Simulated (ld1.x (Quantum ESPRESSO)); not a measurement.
# Pseudopotential generation for O: TM, LDA (PW92)

Task: generate the file, and judge it by its errors in other configurations, its logarithmic derivatives, its ghosts and its cutoff.

Method: ld1.x (Quantum ESPRESSO) 7.5, LDA (PW92), scalar-relativistic.

### 1 Settings

The settings as typed:

```
element                 : oxygen (O, Z = 8)
type                    : norm-conserving Troullier–Martins (Kleinman–Bylander form)
frozen core             : [He]
valence charge          : 6
reference configuration : 2s2 2p4
partial waves           : 2p (bound): rc 1.85 bohr; 3d channel at -0.1 Ry: rc 2.00 bohr; 2s (bound): rc 0.60 bohr
local potential         : the s channel
core correction         : a·sin(br)/r model core, default radius (core density twice the valence density)
```

The nodes and maxima of the atom's own shells, from an earlier all-electron run, set the scale for the radii.

All-electron outer shells of the reference configuration (LDA (PW92), scalar-relativistic, ld1.x):

```tsv
shell	level (eV)	outermost node (bohr)	outermost maximum (bohr)
1s	-510.87	–	0.13
2s	-23.75	0.28	0.88
2p	-9.20	–	0.82
```

### 2 Generating the potential

O.in

```
 &input
   title='O', zed=8., rel=1, dft='PW', iswitch=3,
   config='[He] 2s2 2p4 3d-2',
   nld=3, rlderiv=2.20, eminld=-4.0, emaxld=5.0, deld=0.02
 /
 &inputp
   pseudotype=2, tm=.true., lloc=0,
   nlcc=.true.,
   file_pseudopw='O.UPF', file_wfcaegen='ae.wfc', file_wfcncgen='nc.wfc', file_beta='beta', file_chi='chi'
 /
3
2P  2  1   4.00   0.00  1.85  1.85  0.0
3D  3  2  -2.00  -0.10  2.00  2.00  0.0
2S  1  0   2.00   0.00  0.60  0.60  0.0
 &test
   configts(1)='2s2 2p4'
 /
```

On the command line:

```bash
$ ld1.x < O.in > O.out
```

Output in O.out (without the banner and most projector matrices):

```text
     Program LD1 v.7.5
     --------------------------- All-electron run ----------------------------

     O
     scalar relativistic calculation

     atomic number is  8.00
     dft =PW   lsd =0 sic =0 latt =0  beta=0.20 tr2=1.0E-14
     Exchange-correlation= PW
                           (   1   4   0   0   0   0   0)
     mesh =1095 r(mesh) =  99.04343 a.u. xmin = -7.00 dx = 0.01250
     1 Ry =  13.60569312 eV, c = 137.03599908

     n l     nl                  e(Ry)          e(Ha)          e(eV)
     1 0     1S 1( 2.00)       -37.5480       -18.7740      -510.8670
     2 0     2S 1( 2.00)        -1.7458        -0.8729       -23.7535
     2 1     2P 1( 4.00)        -0.6760        -0.3380        -9.1976

     final scf error:  1.3E-15 reached in  28 iterations

     Etot =    -149.052510 Ry,     -74.526255 Ha,   -2027.962713 eV

     Ekin =     148.546932 Ry,      74.273466 Ha,    2021.083973 eV
     Encl =    -354.760019 Ry,    -177.380009 Ha,   -4826.755947 eV
     Eh   =      72.705171 Ry,      36.352585 Ha,     989.204239 eV
     Exc  =     -15.544594 Ry,      -7.772297 Ha,    -211.494978 eV

     normalization and overlap integrals

     s(1S/1S) =  1.000000  <r> =   0.2007  <r2> =    0.0544  r(max) =   0.1298
     s(2S/2S) =  1.000000  <r> =   1.1472  <r2> =    1.6041  r(max) =   0.8786
     s(2P/2P) =  1.000000  <r> =   1.2642  <r2> =    2.1308  r(max) =   0.8151

     ------------------------ End of All-electron run ------------------------

     --------------------- Generating NC pseudopotential ---------------------

      Generating local pot.: lloc=0, matching radius rcloc =   0.6000

      Computing core charge for nlcc:

       r > 0.34 : true rho core
       r < 0.34 : rho core = a sin(br)/r    a=  12.62  b=   7.53

      Integrated core pseudo-charge :   0.84

      Wfc   2P  rcut= 1.860  Using Troullier-Martins method

      Wfc   3D  rcut= 2.005  Using Troullier-Martins method

     ------------------- End of pseudopotential generation -------------------

     [... the all-electron block is printed once more ...]


     Computing logarithmic derivative in   2.20192
     Computing logarithmic derivative in   2.20192
     Computing the partial wave expansion
       no projector for channel:   0
     R is outside the sphere for l=    1 j= 0.00
     R is outside the sphere for l=    2 j= 0.00

     ---------------------- Testing the pseudopotential ----------------------

     O
     scalar relativistic calculation

     atomic number is  8.00   valence charge is  6.00
     dft =PW   lsd =0 sic =0 latt =0  beta=0.20 tr2=1.0E-14
     mesh =1095 r(mesh) =  99.04343 xmin = -7.00 dx = 0.01250

     n l     nl             e AE (Ry)        e PS (Ry)    De AE-PS (Ry)
     1 0     2S   1( 2.00)       -1.74585       -1.74583       -0.00001
     2 1     2P   1( 4.00)       -0.67601       -0.67601        0.00000

     eps = 5.5E-15  iter = 17

     Etot =    -149.052510 Ry,     -74.526255 Ha,   -2027.962713 eV
     Etotps =   -32.826208 Ry,     -16.413104 Ha,    -446.623318 eV

     Ekin =      19.419804 Ry,       9.709902 Ha,     264.219900 eV
     Encl =     -64.023505 Ry,     -32.011753 Ha,    -871.084167 eV
     Ehrt =      26.634223 Ry,      13.317111 Ha,     362.377062 eV
     Ecxc =      -8.349550 Ry,      -4.174775 Ha,    -113.601421 eV
     (Ecc =      -1.824174 Ry,      -0.912087 Ha,     -24.819158 eV)
     Epseu=      -6.507180 Ry,      -3.253590 Ha,     -88.534691 eV

     ---------------------- End of pseudopotential test ----------------------
```

It took 1.1 s on 1 thread of Neoverse-V1, shared host. This counts the later configuration tests of the new file too.

All-electron and pseudo partial waves u(r) = r·R(r), from the program's wave files:

| r (bohr) | 2p AE | 2p PS | 2s AE | 2s PS |
| --- | --- | --- | --- | --- |
| 0.100 | 0.1038 | 0.0337 | -0.4223 | 0.1203 |
| 0.200 | 0.2922 | 0.1296 | -0.2485 | 0.2319 |
| 0.300 | 0.4747 | 0.2726 | 0.0761 | 0.3380 |
| 0.400 | 0.6216 | 0.4401 | 0.3870 | 0.4661 |
| 0.500 | 0.7273 | 0.6068 | 0.6308 | 0.6368 |
| 0.600 | 0.7952 | 0.7494 | 0.7992 | 0.7992 |
| 0.700 | 0.8319 | 0.8516 | 0.9007 | 0.9007 |
| 0.800 | 0.8441 | 0.9072 | 0.9487 | 0.9487 |
| 0.900 | 0.8384 | 0.9194 | 0.9568 | 0.9568 |
| 1.000 | 0.8197 | 0.8979 | 0.9367 | 0.9367 |
| 1.100 | 0.7922 | 0.8552 | 0.8978 | 0.8978 |
| 1.200 | 0.7590 | 0.8023 | 0.8471 | 0.8471 |
| 1.300 | 0.7224 | 0.7477 | 0.7897 | 0.7897 |
| 1.400 | 0.6839 | 0.6962 | 0.7295 | 0.7295 |
| 1.500 | 0.6449 | 0.6494 | 0.6689 | 0.6689 |
| 1.600 | 0.6061 | 0.6072 | 0.6098 | 0.6098 |
| 1.700 | 0.5681 | 0.5683 | 0.5532 | 0.5532 |
| 1.800 | 0.5314 | 0.5314 | 0.4999 | 0.4999 |
| 1.900 | 0.4961 | 0.4961 | 0.4503 | 0.4503 |
| 2.000 | 0.4624 | 0.4624 | 0.4044 | 0.4044 |
| 2.100 | 0.4305 | 0.4305 | 0.3623 | 0.3623 |
| 2.200 | 0.4003 | 0.4003 | 0.3239 | 0.3239 |
| 2.300 | 0.3719 | 0.3719 | 0.2891 | 0.2891 |
| 2.400 | 0.3452 | 0.3452 | 0.2576 | 0.2576 |
| 2.500 | 0.3202 | 0.3202 | 0.2292 | 0.2292 |
| 2.600 | 0.2967 | 0.2967 | 0.2037 | 0.2037 |

(Part 1 of 2 ends here.)
